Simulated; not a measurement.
# N₂ on a two-dimensional sheet of WS₂ of the 1T type: a line through a two-coordinate scan

How does the energy of N₂ on a two-dimensional sheet of WS₂ of the 1T type (12 atoms of substrate and one adsorbate in a 2 × 2 cell) vary with height of the N2 axis above the plane of S5, at distance N13-N14 = 1.100 Å?

Program: an electronic-structure code. Level of theory: DFT PBE+D3(BJ), scalar-relativistic, plane waves, PAW. These are calculated values, not measurements.

10 further runs of the same task are left out: 10 set aside as unsound or not needed. Runs told in other sessions of the task aren't counted.

## 1. The starting structure

The structure is monoclinic, space group Cm (No. 8). Conventional cell: a = 10.977 Å, b = 6.337 Å, c = 21.186 Å, α = 90.00°, β = 90.00°, γ = 90.00°. W (site symmetry m) has 6 S at 2.43 Å and 2 N at 2.62 Å in its first shell of neighbours. Around W (site symmetry 1) lie 6 S at 2.43 Å. Around W (site symmetry m) lie 6 S at 2.43 Å. Around S (site symmetry m) lie 3 W at 2.43 Å. Around S (site symmetry 1) lie 1 N at 1.31 Å. S (site symmetry 1) is surrounded by 3 W at 2.43 Å. Only part of the 10 independent sites is listed.

Coordinates:

```cif
data_structure
_symmetry_space_group_name_H-M 'P 1'
_symmetry_Int_Tables_number 1
_cell_length_a 6.3374
_cell_length_b 6.3374
_cell_length_c 21.1857
_cell_angle_alpha 90.000
_cell_angle_beta 90.000
_cell_angle_gamma 120.000
_cell_volume 736.87
loop_
_atom_site_label
_atom_site_type_symbol
_atom_site_fract_x
_atom_site_fract_y
_atom_site_fract_z
_atom_site_occupancy
W1 W 0.00000 0.00000 0.26399 1
W2 W 0.00000 0.50000 0.26399 1
W3 W 0.50000 0.00000 0.26399 1
W4 W 0.50000 0.50000 0.26399 1
S1 S 0.16667 0.33333 0.33918 1
S2 S 0.16667 0.83333 0.33918 1
S3 S 0.66667 0.33333 0.33918 1
S4 S 0.66667 0.83333 0.33918 1
S5 S 0.33333 0.16667 0.18881 1
S6 S 0.33333 0.66667 0.18881 1
S7 S 0.83333 0.16667 0.18881 1
S8 S 0.83333 0.66667 0.18881 1
N1 N 0.82988 0.83333 0.37694 1
N2 N 0.00345 0.83333 0.37694 1
```

This is the geometry of the first run shown, built on a cell relaxed beforehand with the same method.

## 2. Plan of the line

Atoms count from 1 in the order of the input.

N2 lies flat over one site of a rigid substrate while its bond length and height are varied.

First coordinate, distance N13-N14: 8 values from 1.000 to 3.000 Å. Second coordinate, height of the N2 axis above the plane of S5: 8 values from 0.80 to 3.60 Å.

Nothing else is relaxed. Points are written as (first, second).

## 3. Point (1.100 Å, 0.80 Å)

A dipole layer in the vacuum cancels the field that periodic copies would set up if the slab's two faces differ.

input.yaml

```yaml
crystal:
  lattice:
    - [6.3373524316, 1.0e-10, 0.0]
    - [-3.1686762158, 5.4883081985, 0.0]
    - [0.0, 0.0, 21.1857338717]
  atoms:
    - { symbol: W, position: [0.0, 0.0, 0.2639921265] }
    - { symbol: W, position: [0.0, 0.5, 0.2639921265] }
    - { symbol: W, position: [0.5, 0.0, 0.2639921265] }
    - { symbol: W, position: [0.5, 0.5, 0.2639921265] }
    - { symbol: S, position: [0.1666666667, 0.3333333333, 0.3391779541] }
    - { symbol: S, position: [0.1666666667, 0.8333333333, 0.3391779541] }
    - { symbol: S, position: [0.6666666667, 0.3333333333, 0.3391779541] }
    - { symbol: S, position: [0.6666666667, 0.8333333333, 0.3391779541] }
    - { symbol: S, position: [0.3333333333, 0.1666666667, 0.1888062988] }
    - { symbol: S, position: [0.3333333333, 0.6666666667, 0.1888062988] }
    - { symbol: S, position: [0.8333333333, 0.1666666667, 0.1888062988] }
    - { symbol: S, position: [0.8333333333, 0.6666666667, 0.1888062988] }
    - { symbol: "N", position: [0.829879636, 0.8333333333, 0.3769392139] }
    - { symbol: "N", position: [1.0034536974, 0.8333333333, 0.3769392139] }
basis:
  ecutwfc: 420
kpoints:
  mp_grid: { grid: [6, 6, 1] }
hamiltonian:
  xc: pbe
  pseudopotentials: { kind: paw, paw: { folder: soft_1 } }
  dispersion: d3bj
scf:
  occupations: { method: gaussian, width: 0.1 }
output:
  forces: true
  eigenvalues: true
efield:
  axis: 3
  dipole_correction: true
  ramp_width: 0.04
```

Started as:

```console
$ dft run input.yaml --threads 2 --pin off --max-ram 6144MiB --backend cpu --events-out ev --progress --plain --runs-dir out
```

Log, cut to the lines that bear on the results:

```text
Warning: RAYON_NUM_THREADS=2 ignored (pool sized by the plan → 2); use --threads N
[...]
Pseudopotentials: kind: paw
Pseudopotential: W, paw, valence charge 14, recommended cutoff 420 eV (normal), <dir>
Pseudopotential: S, paw, valence charge 6, recommended cutoff 420 eV (normal), <dir>
Pseudopotential: N, paw, valence charge 5, recommended cutoff 420 eV (normal), <dir>
Functional definition: PBE
[...]
Crystal: 14 atoms, lattice volume = 736.868 Å³
Basis set: ecut = 420 eV, 14351 PW (Γ), exchange–correlation on 90×90×288 points (8 copies of the dense FFT grid, shifted against one another)
Bands: 71, of which v1, the nominal top of the filled ones, is band 57 counted from 1 (56 counted from 0)
Symmetry: 2 space group operations
Space group: Cm (ITA 8), of the structure as read, at distance tolerance 9.0e-5 Å
k-points: 13 of 36 (time reversal used)
[...]
SCF iter   1: F=—  HF=-49529.337564 eV  |F-HF|=—  |Δ(HF+E_count)|=         —  Δρ=5.15e-2  dr2=2.10e1  ethr=3.10e-3  p=-0.000 e·Å  D=-3.25e-8 V/Å  ΔV_dip=0.00 eV  dr2_dipole=1.52e-1  V_vac-E_F(+/−)=6.16/6.16 eV  ⟨swp⟩=10.5  Hψ=5449  notcnv=0  defer=2
[...]
SCF iter  10: F=-49524.106287 eV  HF=-49524.106286 eV  |F-HF|=3.12e-7  |Δ(HF+E_count)|=   3.40e-7  Δρ=2.05e-6  dr2=2.29e-8  ethr=8.77e-11  p=0.121 e·Å  D=2.97e-2 V/Å  ΔV_dip=-0.63 eV  dr2_dipole=3.26e-10  V_vac-E_F(+/−)=4.39/5.02 eV  ⟨swp⟩=19.4  Hψ=5548  notcnv=0
[...]
SCF converged after 10 iterations
Free energy (F): -49524.106287 eV
[...]
E sigma→0 (E₀):  -49524.095007 eV
Entropy (-TS):   -0.022559 eV (-1.611 meV/atom)
Fermi energy:    0.384433 eV
Dipole field:    D = 0.029694 V/Å  (p = 0.120921 e·Å, saw-weighted, corrected)
Work function:   Φ+ = 4.3909 eV   Φ− = 5.0200 eV
Levels:          The Fermi level and band energies are counted from a zero that moves with the ramp; work functions are not
[...]
--- Forces (eV/Å), atoms counted from 1 ---
  atom   1  W     -0.00000000     2.04732795    -6.20505553
  atom   2  W      0.31619503     0.04687652    -0.70417865
  atom   3  W     -0.00000000     0.24435109    -1.66445055
  atom   4  W     -0.31619503     0.04687652    -0.70417865
  atom   5  S      0.00000000    -0.01946785     0.22264002
  atom   6  S     17.88741282    -0.51033253   -12.90628655
  atom   7  S     -0.00000000     0.12896656     0.10915064
  atom   8  S    -17.88741282    -0.51033253   -12.90628655
[...]
--- Band table (eV; the first three rows and the last of 13) ---
[...]
```

It took 17 s on 2 threads of Intel Xeon 6975P-C (Granite Rapids), shared host; peak memory 1.3 GiB.

This gives work function 4.39 eV (top face), 5.02 eV (bottom face); dipole along +c 0.121 e·Å per cell.

## 4. The run at (1.100 Å, 1.12 Å)

Changes to input.yaml since step 3:

```diff
@@ -18,4 +18,4 @@
     - { symbol: S, position: [0.8333333333, 0.6666666667, 0.1888062988] }
-    - { symbol: "N", position: [0.829879636, 0.8333333333, 0.3769392139] }
-    - { symbol: "N", position: [1.0034536974, 0.8333333333, 0.3769392139] }
+    - { symbol: "N", position: [0.829879636, 0.8333333333, 0.3920437178] }
+    - { symbol: "N", position: [1.0034536974, 0.8333333333, 0.3920437178] }
 basis:
```

Started as:

```console
$ dft run input.yaml --threads 2 --pin off --max-ram 6144MiB --backend cpu --events-out ev --progress --plain --runs-dir out
```

Log, cut to the lines that bear on the results:

```text
Warning: RAYON_NUM_THREADS=2 ignored (pool sized by the plan → 2); use --threads N
[...]
[... 5 set-up lines as earlier in the session ...]
[...]
Crystal: 14 atoms, lattice volume = 736.868 Å³
Basis set: ecut = 420 eV, 14351 PW (Γ), exchange–correlation on 90×90×288 points (8 copies of the dense FFT grid, shifted against one another)
Bands: 71, of which v1, the nominal top of the filled ones, is band 57 counted from 1 (56 counted from 0)
[... 2 set-up lines as earlier in the session ...]
k-points: 13 of 36 (time reversal used)
[...]
SCF converged after 9 iterations
Free energy (F): -49530.970463 eV
[...]
E sigma→0 (E₀):  -49530.955219 eV
Entropy (-TS):   -0.030489 eV (-2.178 meV/atom)
Fermi energy:    0.200795 eV
Dipole field:    D = 0.005854 V/Å  (p = 0.023840 e·Å, saw-weighted, corrected)
Work function:   Φ+ = 4.8997 eV   Φ− = 5.0238 eV
Levels:          The Fermi level and band energies are counted from a zero that moves with the ramp; work functions are not
[...]
--- Forces (eV/Å), atoms counted from 1 ---
  atom   1  W     -0.00000000     1.13910419    -3.39632153
  atom   2  W      0.22087705    -0.40239407    -0.31781668
  atom   3  W     -0.00000000     0.47764135    -1.57621286
  atom   4  W     -0.22087705    -0.40239407    -0.31781668
  atom   5  S     -0.00000000     0.17351344     0.17599536
  atom   6  S      3.02395013     0.09269179    -3.73939909
  atom   7  S     -0.00000000     0.05604571    -0.10167886
  atom   8  S     -3.02395013     0.09269179    -3.73939909
[...]
--- Band table (eV; the first three rows and the last of 13) ---
[...]
```

Run time: 15 s. Hardware: 2 threads of Intel Xeon 6975P-C (Granite Rapids), shared host; peak memory 1.3 GiB.

This gives work function 4.90 eV (top face), 5.02 eV (bottom face); dipole along +c 0.024 e·Å per cell.

## 5. The run at (1.100 Å, 1.44 Å)

Changes to input.yaml since step 4:

```diff
@@ -18,4 +18,4 @@
     - { symbol: S, position: [0.8333333333, 0.6666666667, 0.1888062988] }
-    - { symbol: "N", position: [0.829879636, 0.8333333333, 0.3920437178] }
-    - { symbol: "N", position: [1.0034536974, 0.8333333333, 0.3920437178] }
+    - { symbol: "N", position: [0.829879636, 0.8333333333, 0.4071482217] }
+    - { symbol: "N", position: [1.0034536974, 0.8333333333, 0.4071482217] }
 basis:
```

Started as:

```console
$ dft run input.yaml --threads 2 --pin off --max-ram 6144MiB --backend cpu --events-out ev --progress --plain --runs-dir out
```

Log, cut to the lines that bear on the results:

```text
[...]
SCF converged after 9 iterations
Free energy (F): -49533.721894 eV
[...]
E sigma→0 (E₀):  -49533.705679 eV
Entropy (-TS):   -0.032431 eV (-2.317 meV/atom)
Fermi energy:    0.255090 eV
Dipole field:    D = 0.011451 V/Å  (p = 0.046631 e·Å, saw-weighted, corrected)
Work function:   Φ+ = 4.7824 eV   Φ− = 5.0250 eV
Levels:          The Fermi level and band energies are counted from a zero that moves with the ramp; work functions are not
[...]
--- Forces (eV/Å), atoms counted from 1 ---
  atom   1  W     -0.00000000     0.25708917    -0.86618602
  atom   2  W      0.24476286    -0.16500945     0.12819503
  atom   3  W     -0.00000000     0.10129489    -1.04643309
  atom   4  W     -0.24476286    -0.16500945     0.12819503
  atom   5  S     -0.00000000     0.24103661     0.04634535
  atom   6  S      0.89282957     0.22082856    -2.33235994
  atom   7  S      0.00000000    -0.08261242    -0.24809871
  atom   8  S     -0.89282957     0.22082856    -2.33235994
[...]
--- Band table (eV; the first three rows and the last of 13) ---
[...]
```

Run time: 17 s. Hardware: 2 threads of Intel Xeon 6975P-C (Granite Rapids), shared host; peak memory 1.3 GiB.

Read from this run: work function 4.78 eV (top face), 5.02 eV (bottom face); dipole along +c 0.047 e·Å per cell.

## 6. Grid point (1.100 Å, 1.76 Å)

Changes to input.yaml since step 5:

```diff
@@ -18,4 +18,4 @@
     - { symbol: S, position: [0.8333333333, 0.6666666667, 0.1888062988] }
-    - { symbol: "N", position: [0.829879636, 0.8333333333, 0.4071482217] }
-    - { symbol: "N", position: [1.0034536974, 0.8333333333, 0.4071482217] }
+    - { symbol: "N", position: [0.829879636, 0.8333333333, 0.4222527256] }
+    - { symbol: "N", position: [1.0034536974, 0.8333333333, 0.4222527256] }
 basis:
```

Started as:

```console
$ dft run input.yaml --threads 2 --pin off --max-ram 6144MiB --backend cpu --events-out ev --progress --plain --runs-dir out
```

Log, cut to the lines that bear on the results:

```text
[...]
SCF converged after 9 iterations
Free energy (F): -49535.715038 eV
[...]
E sigma→0 (E₀):  -49535.698229 eV
Entropy (-TS):   -0.033620 eV (-2.401 meV/atom)
Fermi energy:    0.320535 eV
Dipole field:    D = 0.009468 V/Å  (p = 0.038555 e·Å, saw-weighted, corrected)
Work function:   Φ+ = 4.7167 eV   Φ− = 4.9173 eV
Levels:          The Fermi level and band energies are counted from a zero that moves with the ramp; work functions are not
[...]
--- Forces (eV/Å), atoms counted from 1 ---
  atom   1  W      0.00000000    -0.04003620     0.24411064
  atom   2  W      0.15254278    -0.01573429     0.12841232
  atom   3  W      0.00000000    -0.01529350    -0.61114916
  atom   4  W     -0.15254278    -0.01573429     0.12841232
  atom   5  S     -0.00000000     0.15128466     0.00036407
  atom   6  S      1.28839710     0.15696166    -2.61125883
  atom   7  S      0.00000000    -0.16395151    -0.12563002
  atom   8  S     -1.28839710     0.15696166    -2.61125883
[...]
--- Band table (eV; the first three rows and the last of 13) ---
[...]
```

Wall time 16 s (2 threads of Intel Xeon 6975P-C (Granite Rapids), shared host); peak memory 1.3 GiB.

From the log: work function 4.72 eV (top face), 4.92 eV (bottom face); dipole along +c 0.039 e·Å per cell.

## 7. Grid point (1.100 Å, 2.60 Å)

Changes to input.yaml since step 6:

```diff
@@ -18,4 +18,4 @@
     - { symbol: S, position: [0.8333333333, 0.6666666667, 0.1888062988] }
-    - { symbol: "N", position: [0.829879636, 0.8333333333, 0.4222527256] }
-    - { symbol: "N", position: [1.0034536974, 0.8333333333, 0.4222527256] }
+    - { symbol: "N", position: [0.829879636, 0.8333333333, 0.4619020484] }
+    - { symbol: "N", position: [1.0034536974, 0.8333333333, 0.4619020484] }
 basis:
```

Started as:

```console
$ dft run input.yaml --threads 2 --pin off --max-ram 6144MiB --backend cpu --events-out ev --progress --plain --runs-dir out
```

Log, cut to the lines that bear on the results:

```text
Warning: RAYON_NUM_THREADS=2 ignored (pool sized by the plan → 2); use --threads N
[...]
[... 5 set-up lines as earlier in the session ...]
[...]
Crystal: 14 atoms, lattice volume = 736.868 Å³
Basis set: ecut = 420 eV, 14351 PW (Γ), exchange–correlation on 90×90×288 points (8 copies of the dense FFT grid, shifted against one another)
Bands: 71, of which v1, the nominal top of the filled ones, is band 57 counted from 1 (56 counted from 0)
[... 2 set-up lines as earlier in the session ...]
k-points: 13 of 36 (time reversal used)
[...]
SCF converged after 9 iterations
Free energy (F): -49538.157021 eV
[...]
E sigma→0 (E₀):  -49538.136283 eV
Entropy (-TS):   -0.041477 eV (-2.963 meV/atom)
Fermi energy:    0.267212 eV
Dipole field:    D = 0.001911 V/Å  (p = 0.007780 e·Å, saw-weighted, corrected)
Work function:   Φ+ = 4.8343 eV   Φ− = 4.8748 eV
Levels:          The Fermi level and band energies are counted from a zero that moves with the ramp; work functions are not
[...]
--- Forces (eV/Å), atoms counted from 1 ---
  atom   1  W      0.00000000    -0.02041058     0.08074863
  atom   2  W      0.01547255     0.01760131     0.00703976
  atom   3  W      0.00000000    -0.02236256    -0.04458724
  atom   4  W     -0.01547255     0.01760131     0.00703976
  atom   5  S     -0.00000000     0.02547939     0.05253712
  atom   6  S      0.23233650     0.00359162    -0.41826888
  atom   7  S      0.00000000    -0.03173694     0.02425215
  atom   8  S     -0.23233650     0.00359162    -0.41826888
[...]
--- Band table (eV; the first three rows and the last of 13) ---
[...]
```

Run time: 14 s. Hardware: 2 threads of Intel Xeon 6975P-C (Granite Rapids), shared host; peak memory 1.3 GiB.

This gives work function 4.83 eV (top face), 4.87 eV (bottom face); dipole along +c 0.008 e·Å per cell.

## 8. Point (1.100 Å, 3.00 Å)

Changes to input.yaml since step 7:

```diff
@@ -18,4 +18,4 @@
     - { symbol: S, position: [0.8333333333, 0.6666666667, 0.1888062988] }
-    - { symbol: "N", position: [0.829879636, 0.8333333333, 0.4619020484] }
-    - { symbol: "N", position: [1.0034536974, 0.8333333333, 0.4619020484] }
+    - { symbol: "N", position: [0.829879636, 0.8333333333, 0.4807826783] }
+    - { symbol: "N", position: [1.0034536974, 0.8333333333, 0.4807826783] }
 basis:
```

Started as:

```console
$ dft run input.yaml --threads 2 --pin off --max-ram 6144MiB --backend cpu --events-out ev --progress --plain --runs-dir out
```

Log, cut to the lines that bear on the results:

```text
[...]
SCF converged after 9 iterations
Free energy (F): -49538.343477 eV
[...]
E sigma→0 (E₀):  -49538.322556 eV
Entropy (-TS):   -0.041843 eV (-2.989 meV/atom)
Fermi energy:    0.257953 eV
Dipole field:    D = 0.001428 V/Å  (p = 0.005815 e·Å, saw-weighted, corrected)
Work function:   Φ+ = 4.8449 eV   Φ− = 4.8751 eV
Levels:          The Fermi level and band energies are counted from a zero that moves with the ramp; work functions are not
[...]
--- Forces (eV/Å), atoms counted from 1 ---
  atom   1  W      0.00000000    -0.00756268     0.02759165
  atom   2  W      0.00612379     0.01030566     0.00420764
  atom   3  W      0.00000000    -0.01097211    -0.00831760
  atom   4  W     -0.00612379     0.01030566     0.00420764
  atom   5  S     -0.00000000     0.00772780     0.05281927
  atom   6  S      0.06998239    -0.00254051    -0.09290468
  atom   7  S      0.00000000    -0.00909693     0.04167138
  atom   8  S     -0.06998239    -0.00254051    -0.09290468
[...]
--- Band table (eV; the first three rows and the last of 13) ---
[...]
```

Wall time 16 s (2 threads of Intel Xeon 6975P-C (Granite Rapids), shared host); peak memory 1.3 GiB.

This gives work function 4.84 eV (top face), 4.88 eV (bottom face); dipole along +c 0.006 e·Å per cell.

## 9. Grid point (1.100 Å, 3.60 Å)

Changes to input.yaml since step 8:

```diff
@@ -18,4 +18,4 @@
     - { symbol: S, position: [0.8333333333, 0.6666666667, 0.1888062988] }
-    - { symbol: "N", position: [0.829879636, 0.8333333333, 0.4807826783] }
-    - { symbol: "N", position: [1.0034536974, 0.8333333333, 0.4807826783] }
+    - { symbol: "N", position: [0.829879636, 0.8333333333, 0.5091036231] }
+    - { symbol: "N", position: [1.0034536974, 0.8333333333, 0.5091036231] }
 basis:
```

Started as:

```console
$ dft run input.yaml --threads 2 --pin off --max-ram 6144MiB --backend cpu --events-out ev --progress --plain --runs-dir out
```

Log, cut to the lines that bear on the results:

```text
Warning: RAYON_NUM_THREADS=2 ignored (pool sized by the plan → 2); use --threads N
[...]
[... 5 set-up lines as earlier in the session ...]
[...]
Crystal: 14 atoms, lattice volume = 736.868 Å³
Basis set: ecut = 420 eV, 14351 PW (Γ), exchange–correlation on 90×90×288 points (8 copies of the dense FFT grid, shifted against one another)
Bands: 71, of which v1, the nominal top of the filled ones, is band 57 counted from 1 (56 counted from 0)
[... 2 set-up lines as earlier in the session ...]
k-points: 13 of 36 (time reversal used)
[...]
SCF converged after 9 iterations
Free energy (F): -49538.367337 eV
[...]
E sigma→0 (E₀):  -49538.346377 eV
Entropy (-TS):   -0.041921 eV (-2.994 meV/atom)
Fermi energy:    0.246640 eV
Dipole field:    D = 0.000546 V/Å  (p = 0.002222 e·Å, saw-weighted, corrected)
Work function:   Φ+ = 4.8643 eV   Φ− = 4.8759 eV
Levels:          The Fermi level and band energies are counted from a zero that moves with the ramp; work functions are not
[...]
--- Forces (eV/Å), atoms counted from 1 ---
  atom   1  W      0.00000000    -0.00163291     0.00624399
  atom   2  W      0.00170157     0.00333035     0.00392450
  atom   3  W      0.00000000    -0.00330450     0.00403777
  atom   4  W     -0.00170157     0.00333035     0.00392450
  atom   5  S      0.00000000    -0.00030574     0.04808161
  atom   6  S      0.00668584    -0.00144116     0.03372826
  atom   7  S     -0.00000000     0.00044872     0.04631664
  atom   8  S     -0.00668584    -0.00144116     0.03372826
[...]
--- Band table (eV; the first three rows and the last of 13) ---
[...]
```

Wall time 16 s (2 threads of Intel Xeon 6975P-C (Granite Rapids), shared host); peak memory 1.3 GiB.

From the log: work function 4.86 eV.

## 10. Results

```
height of the N2 axis above the plane of S5 (Å)  step  energy (eV)  slope (eV per Å)  work function of the top face (eV)  dipole moment (e·Å)
                                           0.80     3         14.3             −33.5                                4.39                0.121
                                           1.12     4          7.4             −12.4                                4.90                0.024
                                           1.44     5          4.6              −6.6                                4.78                0.047
                                           1.76     6          2.7              −5.7                                4.72                0.039
                                           2.08     –          1.2              −3.4                                4.79                0.017
                                           2.60     7         0.21              −0.8                                4.83                0.008
                                           3.00     8        0.024              −0.2                                4.84                0.006
                                           3.60     9          0.0               0.0                                4.86                0.002
```

Energies count from the lowest point of the line. Rows without a step come from runs not printed here or follow by symmetry. Slopes come from the forces (and the stress, where the cell changes), not from differences of energies.

In words: The lowest point computed is at the end of the line, 3.60 Å, but the slope there points inward, so the minimum lies between it and the next point. The highest point computed, at 0.80 Å, lies 14.3 eV above the lowest. This is one cut through a surface in two coordinates; it holds the lowest point sampled, which need not be a minimum. The runs have no spin polarisation; an open-shell atom or a torn bond's fragment regains its moment more than about 2.3 Å from its partners, so points where that holds lie too high, by up to some tenths of an eV; an intact closed-shell molecule is not affected. Spin-orbit coupling is left out for W. Where forces pass 15 eV/Å atoms stand far too close, the PAW spheres overlap strongly and those numbers are rough.
